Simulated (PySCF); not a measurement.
# One shape, several levels: InGeH3ClF (SMILES [F][In]([Cl])[GeH3])

Aim: a comparison of 6 runs (HF/3-21G, HF/def2-SVP, BP86/def2-SVP, PBE0/def2-SVP, r2SCAN/def2-TZVP, MP2/def2-TZVP) of InGeH3ClF. Input form: a Python script.

The results are computed with PySCF 2.14.0.

### 1 The system as given

InGeH3ClF has 7 atoms, charge 0, and is taken as a singlet. As SMILES, `[F][In]([Cl])[GeH3]`. Geometry: a GFN2-xTB relaxation, a rough one for these elements and not checked as a minimum.

Bond lengths: F1–In2 1.998 Å, In2–Cl3 2.304 Å, In2–Ge4 2.612 Å, Ge4–H5 1.511 Å, Ge4–H6 1.509 Å, Ge4–H7 1.510 Å. Angles: F1–In2–Cl3 112.7°, F1–In2–Ge4 114.6°, Cl3–In2–Ge4 132.7°, In2–Ge4–H5 111.6°, In2–Ge4–H6 111.9°, In2–Ge4–H7 110.2°, H5–Ge4–H6 107.5°, H5–Ge4–H7 107.5°, H6–Ge4–H7 107.9°.

### 2 Energy and forces at HF/3-21G (run 1)

Contents of run.py:

```python
from pyscf import gto, scf

molecule = gto.M(
    atom='''
F       -0.203370      -2.342160       1.623220
In       0.800010      -0.860640       0.734000
Cl       3.065270      -0.945780       1.147600
Ge      -0.687460       0.777430      -0.654580
H       -1.237110       0.112920      -1.895250
H       -1.861640       1.287580       0.144060
H        0.124300       1.970660      -1.099050
''',
    basis='3-21g',
    spin=0,
    verbose=4,
    max_memory=1860,
)

calc0 = scf.RHF(molecule)
calc0.conv_tol = 1e-10
calc0.kernel()
if not calc0.converged:
    calc0 = calc0.newton().run(calc0.mo_coeff, calc0.mo_occ)

e_final = calc0.e_tot
print(f'total energy: {e_final:.8f} hartree')
grad = calc0.nuc_grad_method().kernel()
dip = calc0.dip_moment()
pop, q = calc0.mulliken_pop()
```

The run is started by

```bash
$ OMP_NUM_THREADS=1 python run.py
```

The log of the run:

```text
PySCF version 2.14.0

[... 61 lines left out ...]
converged SCF energy = -8338.11012572746
total energy: -8338.11012573 hartree
[... 13 lines left out ...]
Dipole moment(X, Y, Z, Debye): -1.95328,  2.59244, -2.13468
[... 89 lines left out ...]
charge of    6H =     -0.14854
```

It took 7.5 s on 1 thread of Intel Xeon 6975P-C (Granite Rapids), shared host; peak memory 0.15 GiB.

### 3 Energy and forces at HF/def2-SVP (core potential) (run 2)

Contents of start.xyz:

```xyz
7
ClFGeH3In
F     -0.203370    -2.342160     1.623220
In     0.800010    -0.860640     0.734000
Cl     3.065270    -0.945780     1.147600
Ge    -0.687460     0.777430    -0.654580
H     -1.237110     0.112920    -1.895250
H     -1.861640     1.287580     0.144060
H      0.124300     1.970660    -1.099050
```

Contents of input.py:

```python
import pyscf.grad
from pyscf import gto

mol = gto.M(
    atom='start.xyz',
    max_memory=1860,
    spin=0,
    charge=0,
    ecp={'In': 'def2-svp'},
    basis='def2-svp',
    verbose=3,
)

myscf = mol.RHF()
myscf.conv_tol = 1e-10
myscf.kernel()
if not myscf.converged:
    myscf = myscf.newton().run(myscf.mo_coeff, myscf.mo_occ)

e_final = myscf.e_tot
print(f'total energy: {e_final:.8f} hartree')
grad = myscf.Gradients().kernel()
myscf.analyze()
```

The run is started by

```bash
$ OMP_NUM_THREADS=1 python input.py
```

The log of the run:

```text
converged SCF energy = -2824.85873998956
[... 26 lines left out ...]
MO #15  energy= -5.18701784361425  occ= 2
[... 17 lines left out ...]
MO #33  energy= -0.59692068182745  occ= 2
[... 17 lines left out ...]
MO #51  energy= 0.301193953055441  occ= 0
[... 17 lines left out ...]
MO #69  energy= 1.05278385250633   occ= 0
[... 17 lines left out ...]
MO #87  energy= 2.00825489835819   occ= 0
[... 17 lines left out ...]
MO #105 energy= 61.6305083820916   occ= 0
[... 8 lines left out ...]
Dipole moment(X, Y, Z, Debye): -0.87519,  3.00409, -2.25226
```

Run time: 11 s. Hardware: 1 thread of Intel Xeon 6975P-C (Granite Rapids), shared host; peak memory 0.23 GiB.

Run 3 isn't shown in full; the table further down has it.

### 4 Energy and forces at PBE0/def2-SVP (core potential) (run 4)

Contents of run.py:

```python
from pyscf import gto, dft

system = gto.Mole()
system.atom = '''
F     -0.384314    -4.426041     3.067441
In     1.511800    -1.626374     1.387059
Cl     5.792521    -1.787265     2.168650
Ge    -1.299111     1.469130    -1.236977
H     -2.337799     0.213388    -3.581503
H     -3.517990     2.433174     0.272234
H      0.234893     3.724008    -2.076903
'''
system.spin = 0
system.ecp = {'In': 'def2-svp'}
system.verbose = 4
system.charge = 0
system.unit = 'bohr'
system.max_memory = 1860
system.basis = 'def2-svp'
system.build()

mf = dft.RKS(system)
mf.xc = 'pbe0'
mf.grids.level = 5
mf.conv_tol = 1e-10
mf.kernel()
if not mf.converged:
    mf = mf.newton().run(mf.mo_coeff, mf.mo_occ)

e_tot = mf.e_tot
print('Final energy', e_tot)
grad = mf.nuc_grad_method().kernel()
dip = mf.dip_moment()
pop, q = mf.mulliken_pop()
```

The run is started by

```bash
$ OMP_NUM_THREADS=1 python run.py
```

The log of the run:

```text
PySCF version 2.14.0

[... 80 lines left out ...]
converged SCF energy = -2828.06868410838
Final energy -2828.068684108382
[... 14 lines left out ...]
Dipole moment(X, Y, Z, Debye): -1.02729,  2.80936, -2.14260
[... 113 lines left out ...]
charge of    6H =     -0.03363
```

It took 32 s on 1 thread of Intel Xeon 6975P-C (Granite Rapids), shared host; peak memory 1 GiB.

Run 5 isn't shown in full; the table further down has it.

### 5 Energy and gradient at MP2/def2-TZVP (core potential) (run 6)

Contents of job.py:

```python
import pyscf.grad
from pyscf import gto, scf, mp

molecule = gto.Mole()
molecule.atom = '''
F   -0.203370  -2.342160   1.623220
In   0.800010  -0.860640   0.734000
Cl   3.065270  -0.945780   1.147600
Ge  -0.687460   0.777430  -0.654580
H   -1.237110   0.112920  -1.895250
H   -1.861640   1.287580   0.144060
H    0.124300   1.970660  -1.099050
'''
molecule.ecp = {'In': 'def2-svp'}
molecule.basis = 'def2-tzvp'
molecule.verbose = 3
molecule.max_memory = 1860
molecule.build()

mf = scf.RHF(molecule)
mf.conv_tol = 1e-10
mf.kernel()
if not mf.converged:
    mf = mf.newton().run(mf.mo_coeff, mf.mo_occ)

pt = mp.MP2(mf, frozen=19).run()
energy = pt.e_tot
print('E(%s) = %.9f' % ('MP2', energy))
grad = pt.Gradients().kernel()
dip = mf.dip_moment()
pop, q = mf.mulliken_pop()
```

The run is started by

```bash
$ OMP_NUM_THREADS=1 python job.py
```

The log of the run:

```text
converged SCF energy = -2825.41703608066
[... 13 lines left out ...]
Dipole moment(X, Y, Z, Debye): -0.98483,  3.05309, -2.30013
[... 192 lines left out ...]
charge of    6H =      0.00815
```

Run time: 2.4 min. Hardware: 1 thread of Intel Xeon 6975P-C (Granite Rapids), shared host; peak memory 2.5 GiB.

### 6 All runs side by side

| run | level | core potential | integration grid | energy (Eh) | dipole moment (D) of the reference | HOMO energy (eV) | LUMO energy (eV) | wall time |
| --- | --- | --- | --- | --- | --- | --- | --- | --- |
| 1 | HF/3-21G | – | – | -8338.110126 | 3.88 | -10.96 | 0.47 | 7.5 s |
| 2 | HF/def2-SVP (core potential) | def2-svp | – | -2824.858740 | 3.86 | -11.06 | 0.62 | 11 s |
| 3 | BP86/def2-SVP (core potential) | def2-svp | 5 | -2829.002558 | 3.46 | -7.27 | -2.89 | 29 s |
| 4 | PBE0/def2-SVP (core potential) | def2-svp | 5 | -2828.068684 | 3.68 | -8.45 | -1.93 | 32 s |
| 5 | r2SCAN/def2-TZVP (core potential) | def2-svp | 5 | -2829.129411 | 3.80 | -7.66 | -2.72 | 2.1 min |
| 6 | MP2/def2-TZVP (core potential) | def2-svp | – | -2826.383920 | 3.95 | -11.09 | 0.44 | 2.4 min |

### 7 Outcome

```
                                           quantity           value
                                run 6: total energy  -2826.38392 Eh
        run 6: dipole moment (Hartree–Fock density)          3.95 D
         run 6: HOMO energy (Hartree–Fock orbitals)       -11.09 eV
         run 6: LUMO energy (Hartree–Fock orbitals)         0.44 eV
       run 6: HOMO–LUMO gap (Hartree–Fock orbitals)        11.54 eV
run 6: correlation energy (19 core orbitals frozen)      -966.9 mEh
                    run 6: largest force on an atom      0.973 eV/Å
```

What this shows: Over runs 1, 2, 3, 4, 5 the dipole moment (its size) runs from 3.46 D (BP86/def2-SVP) to 3.88 D (HF/3-21G). The two ends differ in method and basis and core potential. Over runs 1, 2, 3, 4, 5 the HOMO–LUMO gap runs from 4.38 eV (BP86/def2-SVP) to 11.67 eV (HF/def2-SVP). Exact exchange widens orbital gaps. Totals of different functionals can't be ranked against each other. Some runs of one species differ in core potentials or relativity; totals across that change don't compare. In run 1 relativity is left out where basis or elements ask for it. All runs together took 5.7 min, the longest 2.4 min.
